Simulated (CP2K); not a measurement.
# AM1 run of C3H7FSi (SMILES C=C([SiH3])CF)

Aim: the vertical singlet–triplet gap of C3H7FSi at AM1, from 2 runs. 

The results are computed with CP2K 2026.2.

4 further runs of the same task are left out: 4 set aside as unsound or not needed.

## (1) Starting point

The species is C3H7FSi (12 atoms), meant as a singlet with charge 0. As SMILES, `C=C([SiH3])CF`. Geometry: a rough force-field guess. This is one conformer, not always the lowest.

Bond lengths: C1–C2 1.313 Å, C2–Si3 1.835 Å, C2–C4 1.522 Å, C4–F5 1.396 Å, C1–H6 1.167 Å, C1–H7 1.058 Å, Si3–H8 1.455 Å, Si3–H9 1.522 Å, Si3–H10 1.514 Å, C4–H11 1.104 Å, C4–H12 1.041 Å. Some angles: C1–C2–Si3 120.6°, C1–C2–C4 127.1°, Si3–C2–C4 112.2°, C2–C4–F5 108.8°, C2–C1–H6 118.1°, C2–C1–H7 127.6°, C2–Si3–H8 111.5°, C2–Si3–H9 110.4°, C2–Si3–H10 109.1°, C2–C4–H11 107.9°.

## (2) The energy at AM1

File run.inp:

```
&GLOBAL
    PROJECT run
    RUN_TYPE ENERGY
    PRINT_LEVEL MEDIUM
&END GLOBAL
&FORCE_EVAL
    METHOD QS
    &DFT
        &QS
            METHOD AM1
            EPS_DEFAULT 1.0E-10
            &SE
                &COULOMB
                    CUTOFF [angstrom] 50
                    RC_RANGE [angstrom] 0
                &END COULOMB
                &EXCHANGE
                    CUTOFF [angstrom] 50
                    RC_RANGE [angstrom] 0
                &END EXCHANGE
            &END SE
        &END QS
        &POISSON
            PERIODIC NONE
            POISSON_SOLVER ANALYTIC
        &END POISSON
        &SCF
            SCF_GUESS ATOMIC
            EPS_SCF 1.0E-06
            MAX_SCF 40
            &OT
                MINIMIZER DIIS
                PRECONDITIONER FULL_ALL
            &END OT
            &OUTER_SCF
                EPS_SCF 1.0E-06
                MAX_SCF 5
            &END OUTER_SCF
        &END SCF
        &PRINT
            &MOMENTS
                PERIODIC F
                REFERENCE COM
                MAX_MOMENT 1
            &END MOMENTS
            &MO_CUBES
                NLUMO 1
                NHOMO -1
                WRITE_CUBE F
            &END MO_CUBES
            &HIRSHFELD OFF
            &END HIRSHFELD
        &END PRINT
    &END DFT
    &SUBSYS
        &CELL
            ABC 16 16.2 16
            PERIODIC NONE
        &END CELL
        &COORD
            SCALED T
            C    0.41746250   0.53380556   0.56926562
            C    0.46722500   0.51578704   0.50660938
            Si   0.53551875   0.42487346   0.51117188
            C    0.47986875   0.56537963   0.42677812
            F    0.42248750   0.63032407   0.42556562
            H    0.37428750   0.59150926   0.56298438
            H    0.41066250   0.50133642   0.62624062
            H    0.52086250   0.36967593   0.44092812
            H    0.52620000   0.38136728   0.59499062
            H    0.62571250   0.45266358   0.50595312
            H    0.45870625   0.52707716   0.37375938
            H    0.53976250   0.58964506   0.42018438
        &END COORD
    &END SUBSYS
&END FORCE_EVAL
```

Started as:

```sh
$ OMP_NUM_THREADS=1 cp2k.psmp run.inp > run.out
```

Standard output (excerpt; [...] marks lines left out):

```text
CP2K| version string:                                       CP2K version 2026.2
[...]
 GLOBAL| Method name                                                        CP2K
[...]
 GLOBAL| Run type                                                         ENERGY
[...]
                             - Atoms:                                         12
[...]
                             - Spherical basis functions:                     27
[...]
 Number of electrons:                                                         30
[...]
     1 OT DIIS     0.15E+00    0.0     0.30661802       -32.7910009071 -3.28E+01
[...]
     7 OT DIIS     0.15E+00    0.0     0.00000082       -38.5388977138 -2.68E-10
  *** SCF run converged in     7 steps ***
  Core-core repulsion energy [eV]:                           2176.63082096876224
  Core Hamiltonian energy [eV]:                             -1655.16163693813837
  Two-electron integral energy [eV]:                        -3140.33184625901686
  Electronic energy [eV]:                                   -3225.32756006764703
  Total energy [eV]:                                        -1048.69673909888479
  Atomic reference energy [eV]:                              1047.08104696981263
  Heat of formation [kcal/mol]:                               -37.25874857609800
[...]
 SE_DIPOLE| Moment [Debye]         -0.63068465       1.05579045      -0.32812594
 SE_DIPOLE| Derivative [a.u.]       0.00000000       0.00000000       0.00000000
 *** WARNING in qs_scf_post_se.F:140 :: Printing of MO cube files not ***
 *** implemented for Semi-Empirical method.                           ***
 ENERGY| Total FORCE_EVAL ( QS ) energy [hartree]            -38.538897713804161
[...]
```

Run time: 0.97 s. Hardware: 1 thread of Arm Neoverse N1, shared host; peak memory 0.14 GiB.

## (3) The triplet at the same level

File qs.inp:

```
&GLOBAL
   PROJECT qs
   RUN_TYPE ENERGY
   PRINT_LEVEL MEDIUM
&END GLOBAL
&FORCE_EVAL
   METHOD QUICKSTEP
   &DFT
      MULTIPLICITY 3
      UKS T
      &QS
         METHOD AM1
         EPS_DEFAULT 1.0E-10
         &SE
            &COULOMB
               CUTOFF [angstrom] 50
               RC_RANGE [angstrom] 0
            &END COULOMB
            &EXCHANGE
               CUTOFF [angstrom] 50
               RC_RANGE [angstrom] 0
            &END EXCHANGE
         &END SE
      &END QS
      &POISSON
         PERIODIC NONE
         POISSON_SOLVER ANALYTIC
      &END POISSON
      &SCF
         SCF_GUESS ATOMIC
         EPS_SCF 1.0E-06
         MAX_SCF 80
         ADDED_MOS 4
         &DIAGONALIZATION
            ALGORITHM STANDARD
         &END DIAGONALIZATION
         &MIXING
            METHOD DIRECT_P_MIXING
            ALPHA 0.4
         &END MIXING
      &END SCF
      &PRINT
         &MOMENTS
            PERIODIC F
            REFERENCE COM
            MAX_MOMENT 1
         &END MOMENTS
         &MO ON
            ENERGIES T
            OCCUPATION_NUMBERS T
            NDIGITS 6
            &EACH
               QS_SCF 0
            &END EACH
            ADD_LAST NUMERIC
         &END MO
         &HIRSHFELD OFF
         &END HIRSHFELD
      &END PRINT
   &END DFT
   &SUBSYS
      &CELL
         ABC 16 16.2 16
         PERIODIC NONE
      &END CELL
      &COORD
         SCALED T
         C    0.41746250   0.53380556   0.56926562
         C    0.46722500   0.51578704   0.50660938
         Si   0.53551875   0.42487346   0.51117188
         C    0.47986875   0.56537963   0.42677812
         F    0.42248750   0.63032407   0.42556562
         H    0.37428750   0.59150926   0.56298438
         H    0.41066250   0.50133642   0.62624062
         H    0.52086250   0.36967593   0.44092812
         H    0.52620000   0.38136728   0.59499062
         H    0.62571250   0.45266358   0.50595312
         H    0.45870625   0.52707716   0.37375938
         H    0.53976250   0.58964506   0.42018438
      &END COORD
   &END SUBSYS
&END FORCE_EVAL
```

Started as:

```sh
$ OMP_NUM_THREADS=1 cp2k.psmp -i qs.inp -o qs.out
```

Standard output (excerpt; [...] marks lines left out):

```text
CP2K| version string:                                       CP2K version 2026.2
[...]
 GLOBAL| Method name                                                        CP2K
[...]
 GLOBAL| Run type                                                         ENERGY
[...]
                             - Atoms:                                         12
[...]
                             - Spherical basis functions:                     27
[...]
 Number of electrons:                                                         16
[...]
     1 P_Mix/Diag. 0.40E+00    0.0     0.39233810       -31.2930510908 -3.13E+01
[...]
    21 DIIS/Diag.  0.25E-06    0.0     0.00000032       -38.4436782157 -5.82E-12
  *** SCF run converged in    21 steps ***
  Core-core repulsion energy [eV]:                           2176.63082096876224
  Core Hamiltonian energy [eV]:                             -1652.38466488667200
  Two-electron integral energy [eV]:                        -3140.70368173730230
  Electronic energy [eV]:                                   -3222.73650575532338
  Total energy [eV]:                                        -1046.10568478656114
  Atomic reference energy [eV]:                              1047.08104696981263
  Heat of formation [kcal/mol]:                                22.49238806236290
[...]
 SE_DIPOLE| Moment [Debye]         -1.07235307       1.20812491       0.18772656
 SE_DIPOLE| Derivative [a.u.]       0.00000000       0.00000000       0.00000000
 ENERGY| Total FORCE_EVAL ( QS ) energy [hartree]            -38.443678215744733
[...]
```

It took 0.46 s on 1 thread of Arm Neoverse N1, shared host; peak memory 0.14 GiB.

## (4) Results

At AM1:

```
                                        quantity           value
                           singlet: total energy    -38.53890 Eh
                          singlet: dipole moment          1.27 D
                      singlet: heat of formation  -37.3 kcal/mol
                           triplet: total energy    -38.44368 Eh
                          triplet: dipole moment          1.63 D
     triplet: HOMO energy (highest over α and β)        -8.05 eV
      triplet: LUMO energy (lowest over α and β)        -1.73 eV
                      triplet: heat of formation   22.5 kcal/mol
vertical energy of the triplet above the singlet        2.591 eV
```

**Reading.** At this shape the triplet lies 2.59 eV (250 kJ/mol) above the singlet.
